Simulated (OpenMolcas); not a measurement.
# C7H13N (heptanenitrile): HF/ANO-L-VDZP (RICD fitting, fitting threshold 0.01), part 2 of 2

OpenMolcas 26.06. The steps go on from the part before.

### Step 3. The triplet

File job.inp:

```
* C7H13N Hartree-Fock

&GATEWAY
  COORD
  21
  bohr
  C     -1.77333789    -5.64455524     0.11774883
  C      0.02394283    -3.67925897    -0.97662936
  C     -0.78992442    -0.99320226    -0.30590887
  C      1.01391365     0.97577898    -1.40285709
  C      0.11166392     3.69458465    -1.02561106
  C      0.16956513     4.53645764     1.74990529
  C      2.70253513     4.46617872     2.74310755
  N      4.72444759     4.41065857     3.50134126
  H     -1.16732162    -7.54089541    -0.39058749
  H     -3.67901331    -5.35918770    -0.60010143
  H     -1.82857459    -5.51110278     2.16859301
  H      0.09057457    -3.87998568    -3.03027033
  H      1.92850330    -4.01064134    -0.25390360
  H     -2.69372900    -0.65977898    -1.03676044
  H     -0.86175291    -0.82257888     1.74954624
  H      1.21123886     0.63356848    -3.42960725
  H      2.88081189     0.75309366    -0.54957015
  H     -1.82007082     3.88612729    -1.72872146
  H      1.31564623     4.96155153    -2.12518600
  H     -1.02351346     3.31055451     2.90649327
  H     -0.53558618     6.47261433     1.91899798
  BASIS=ANO-L-VDZP
  GROUP=NoSym
  RICD
  CDTHRESHOLD=0.01

&SEWARD

&SCF
  UHF
  SPIN=3
  PRORBITALS=1 1

&ALASKA
```

On the command line:

```bash
$ export MOLCAS_MEM=1860
$ pymolcas job.inp > job.log
```

Log:

```text
--- Start Module: gateway ---

                                              &GATEWAY

                       available to each process: 1.9 GB of memory, 1 thread

++    Symmetry information:
      ---------------------

                    Character Table for C1

                             E
                    a        1  x, y, xy, Rz, z, xz, Ry, yz, Rx, I
--

++    Basis set information:
      ----------------------

      Basis set label: C.ANO-L...3S2P1D.

      Electronic valence basis set:
      ------------------
      Associated Effective Charge   6.000000 au
      Associated Actual Charge      6.000000 au
      Nuclear Model: Point charge

      Shell  nPrim  nBasis  Cartesian Spherical Contaminant
         s      14       3        X
         p       9       2        X
         d       4       1                 X

      Basis set label: N.ANO-L...3S2P1D.

      Electronic valence basis set:
      ------------------
      Associated Effective Charge   7.000000 au
      Associated Actual Charge      7.000000 au
      Nuclear Model: Point charge

      Shell  nPrim  nBasis  Cartesian Spherical Contaminant
         s      14       3        X
         p       9       2        X
         d       4       1                 X

      Basis set label: H.ANO-L...2S1P.

      Electronic valence basis set:
      ------------------
      Associated Effective Charge   1.000000 au
      Associated Actual Charge      1.000000 au
      Nuclear Model: Point charge

      Shell  nPrim  nBasis  Cartesian Spherical Contaminant
         s       8       2        X
         p       4       1        X
--

++    Molecular structure info:
      -------------------------

                    ************************************************
                    **** Cartesian Coordinates / bohr, angstrom ****
                    ************************************************

     Center  Label                x              y              z                     x              y              z
        1      C1              -1.773338      -5.644555       0.117749             -0.938410      -2.986970       0.062310
        2      C2               0.023943      -3.679259      -0.976629              0.012670      -1.946980      -0.516810
        3      C3              -0.789924      -0.993202      -0.305909             -0.418010      -0.525580      -0.161880
[... 17 lines of this table left out ...]
       21      H21             -0.535586       6.472614       1.918998             -0.283420       3.425160       1.015490

                    *************************************************
                    **** InterNuclear Distances / bohr, angstrom ****
                    *************************************************

     Atom centers         bohr        angstrom
    9 H9        1 C1      2.054694        1.087297
   11 H11       1 C1      2.055924        1.087948
   10 H10       1 C1      2.056293        1.088144
[... 5 lines of this table left out ...]
   16 H16       4 C4      2.064888        1.092692
   19 H19       5 C5
   20 H20       6 C6      2.064938        1.092718
   14 H14       3 C3      2.066346        1.093463
   21 H21       6 C6      2.067494        1.094071
[... 80 lines of this table left out ...]
   15 H15       6 C6      5.457370        2.887916
--

            Nuclear Potential Energy            353.30481378 au

--- Stop Module: gateway /rc=_RC_ALL_IS_WELL_ ---

--- Start Module: seward ---

                                              &SEWARD

                       available to each process: 1.9 GB of memory, 1 thread

               SEWARD will generate:
                  Multipole Moment integrals up to order  2
                  Kinetic Energy integrals
                  Nuclear Attraction integrals (point charge)
                  One-Electron Hamiltonian integrals
                  Velocity integrals
                  Orbital angular momentum around (  0.6969   0.8479   0.4985 )
                  Velocity quadrupole around (  0.6969   0.8479   0.4985 )
                  RI decomposed two-electron repulsion integrals stored Cholesky style
                   - acCD auxiliary basis
                   - CD Threshold:   1.00E-02

                   Integrals are discarded if absolute value <: 1.00E-14
                   Integral cutoff threshold is set to       <: 1.00E-16

            Nuclear Potential Energy            353.30481378 au

      Basis set specifications :
      Symmetry species         a
      Basis functions          177

--- Stop Module: seward /rc=_RC_ALL_IS_WELL_ ---
--- Module seward spent 8 seconds ---

--- Start Module: scf ---

                                                &SCF

                       available to each process: 1.9 GB of memory, 1 thread

++    Input section:
      --------------

      Header of the integral files:

      Cartesian coordinates in angstrom:
      -----------------------------------------------------
      No.  Label        X            Y            Z
      -----------------------------------------------------
       1   C1        -0.93841000  -2.98697000   0.06231000
       2   C2         0.01267000  -1.94698000  -0.51681000
       3   C3        -0.41801000  -0.52558000  -0.16188000
[... 17 lines of this table left out ...]
      21   H21       -0.28342000   3.42516000   1.01549000
      -----------------------------------------------------
      Nuclear repulsion energy =  353.30481378
--

++    Orbital specifications:
      -----------------------

[... 39 lines left out ...]
++ Convergence information
                               UHF SCF        iterations: Energy and convergence statistics
[... 61 lines left out ...]
       Convergence after  58 Iterations
[... 3 lines left out ...]
 *                                             SCF/KS-DFT Program, Final results                                             *
 *                                                       Final Results                                                       *
[... 198 lines left out ...]
      Title: Natural orbitals
[... 39 lines left out ...]
          Orbital           91        92        93        94        95        96        97        98        99       100
          Energy            1.1430    1.1442    2.5846    2.9673    1.3318    1.7072    1.3817    0.7966    1.7460    0.9526
          Occ. No.          0.0000    0.0000    0.0000    0.0000    0.0000    0.0000    0.0000    0.0000    0.0000    0.0000

          Orbital          101       102       103       104       105       106       107       108       109       110
          Energy            2.2184    2.9889    3.3429    1.9561    2.2884    1.4833    0.9940    3.3625    1.8814    1.2213
          Occ. No.          0.0000    0.0000    0.0000    0.0000    0.0000    0.0000    0.0000    0.0000    0.0000    0.0000

          Orbital          111       112       113       114       115       116       117       118       119       120
          Energy            2.7311    0.5637    2.6967    2.8419    1.3074    2.1022    1.8283    3.4794    1.4780    2.7601
          Occ. No.          0.0000    0.0000    0.0000    0.0000    0.0000    0.0000    0.0000    0.0000    0.0000    0.0000

          Orbital          121       122       123       124       125       126       127       128       129       130
          Energy            1.9406    2.9253    2.7350    2.2067    2.3350    1.5999    1.8836    2.2369    2.4524    2.9984
          Occ. No.          0.0000    0.0000    0.0000    0.0000    0.0000    0.0000    0.0000    0.0000    0.0000    0.0000

          Orbital          131       132       133       134       135       136       137       138       139       140
          Energy            3.1572    2.0747    1.5867    2.4545    2.7055    1.5617    1.6860    3.3721    2.6132    1.5845
          Occ. No.          0.0000    0.0000    0.0000    0.0000    0.0000    0.0000    0.0000    0.0000    0.0000    0.0000

          Orbital          141       142       143       144       145       146       147       148       149
          Energy            1.4165    2.2410    2.5127    0.4771    3.1978    2.5926    2.4954    1.5821    2.2088
          Occ. No.          0.0000    0.0000    0.0000    0.0000    0.0000    0.0000    0.0000    0.0000    0.0000

--

++    Molecular properties:
      ---------------------

      Charge (e):
                      =   -0.0000
      Dipole Moment (debye):
      Origin of the operator (angstrom)=    0.3688    0.4487    0.2638
                   X= -2.9274E+00               Y= -2.9438E-01               Z= -1.4134E+00           Total=  3.2640E+00
      Quadrupole Moment (debye*angstrom):
      Origin of the operator (angstrom)=    0.3688    0.4487    0.2638
                  XX= -6.0104E+01              XY= -5.8542E+00              XZ= -5.2934E+00              YY= -5.2253E+01
                  YZ= -2.1304E+00              ZZ= -5.4168E+01
      In traceless form (debye*angstrom)
                  XX= -6.8941E+00              XY= -8.7812E+00              XZ= -7.9401E+00              YY=  4.8834E+00
                  YZ= -3.1956E+00              ZZ=  2.0107E+00
--

--- Stop Module: scf /rc=_RC_ALL_IS_WELL_ ---
--- Module scf spent 2 minutes 6 seconds ---

--- Start Module: alaska ---

                                              &ALASKA

                       available to each process: 1.9 GB of memory, 1 thread

                     Threshold for contributions to the gradient: 1.000E-07

                    ********************************************
                    * Symmetry Adapted Cartesian Displacements *
                    ********************************************

           Irreducible representation : a
           Basis function(s) of irrep: x, y, xy, Rz, z, xz, Ry, yz, Rx, I

 Basis Label        Type   Center Phase
   1   C1           x         1     1
   2   C1           y         1     1
   3   C1           z         1     1
   4   C2           x         2     1
   5   C2           y         2     1
   6   C2           z         2     1
   7   C3           x         3     1
   8   C3           y         3     1
   9   C3           z         3     1
  10   C4           x         4     1
  11   C4           y         4     1
  12   C4           z         4     1
  13   C5           x         5     1
  14   C5           y         5     1
  15   C5           z         5     1
  16   C6           x         6     1
  17   C6           y         6     1
  18   C6           z         6     1
  19   C7           x         7     1
  20   C7           y         7     1
  21   C7           z         7     1
  22   N8           x         8     1
  23   N8           y         8     1
  24   N8           z         8     1
  25   H9           x         9     1
  26   H9           y         9     1
  27   H9           z         9     1
  28   H10          x        10     1
  29   H10          y        10     1
  30   H10          z        10     1
  31   H11          x        11     1
  32   H11          y        11     1
  33   H11          z        11     1
  34   H12          x        12     1
  35   H12          y        12     1
  36   H12          z        12     1
  37   H13          x        13     1
  38   H13          y        13     1
  39   H13          z        13     1
  40   H14          x        14     1
  41   H14          y        14     1
  42   H14          z        14     1
  43   H15          x        15     1
  44   H15          y        15     1
  45   H15          z        15     1
  46   H16          x        16     1
  47   H16          y        16     1
  48   H16          z        16     1
  49   H17          x        17     1
  50   H17          y        17     1
  51   H17          z        17     1
  52   H18          x        18     1
  53   H18          y        18     1
  54   H18          z        18     1
  55   H19          x        19     1
  56   H19          y        19     1
  57   H19          z        19     1
  58   H20          x        20     1
  59   H20          y        20     1
  60   H20          z        20     1
  61   H21          x        21     1
  62   H21          y        21     1
  63   H21          z        21     1

                     No automatic utilization of translational and rotational invariance of the energy is employed.

 RI-ERI gradients!

 **************************************************
 *              Molecular gradients               *
 **************************************************

  Irreducible representation: a
 ------------------------------------------------------------------------------------------
                              X                       Y                       Z
 ------------------------------------------------------------------------------------------
  C1               -2.90069139226778E-03    8.34454210597357E-04    1.88112986838185E-03
  C2                4.35752540036738E-03   -7.56617821421557E-04   -3.12546803713376E-03
  C3               -6.64381805365810E-03    2.00726157662778E-03    3.16913858309542E-03
[... 17 lines of this table left out ...]
  H21               5.64932881642655E-03   -5.33049840313993E-04    1.61087504228530E-03
 ------------------------------------------------------------------------------------------

--- Stop Module: alaska /rc=_RC_ALL_IS_WELL_ ---
--- Module alaska spent 36 seconds ---

.##################.
.# Happy landing! #.
.##################.

    Timing: Wall=171.50 User=165.59 System=5.87
```

It took 2.9 min on 1 thread of Arm Neoverse V1, shared host; peak memory 0.36 GiB.

### Step 4. Results

The summary covers parts 1 to 2.

Level: HF/ANO-L-VDZP (RICD fitting, fitting threshold 0.01).

```
                                        quantity          value
                           singlet: total energy  -327.17969 Eh
                          singlet: dipole moment         4.24 D
                            singlet: HOMO energy      -12.29 eV
                            singlet: LUMO energy        2.49 eV
                          singlet: HOMO–LUMO gap       14.77 eV
               singlet: largest force on an atom     2.314 eV/Å
                           triplet: total energy  -326.96414 Eh
                          triplet: dipole moment         3.26 D
     triplet: HOMO energy (highest over α and β)       -6.36 eV
      triplet: LUMO energy (lowest over α and β)        0.10 eV
                                   triplet: ⟨S²⟩          2.020
               triplet: largest force on an atom    17.292 eV/Å
vertical energy of the triplet above the singlet       5.865 eV
```

In words: At this shape the triplet lies 5.87 eV (135 kcal/mol) above the singlet. The largest force (singlet) is 2.31 eV/Å: the shape isn't a stationary point for this species at this level. Mulliken charges (singlet) run from -0.26 on N8 to +0.18 on C7. Mulliken charges (triplet) run from -0.21 on N8 to +0.15 on C7.
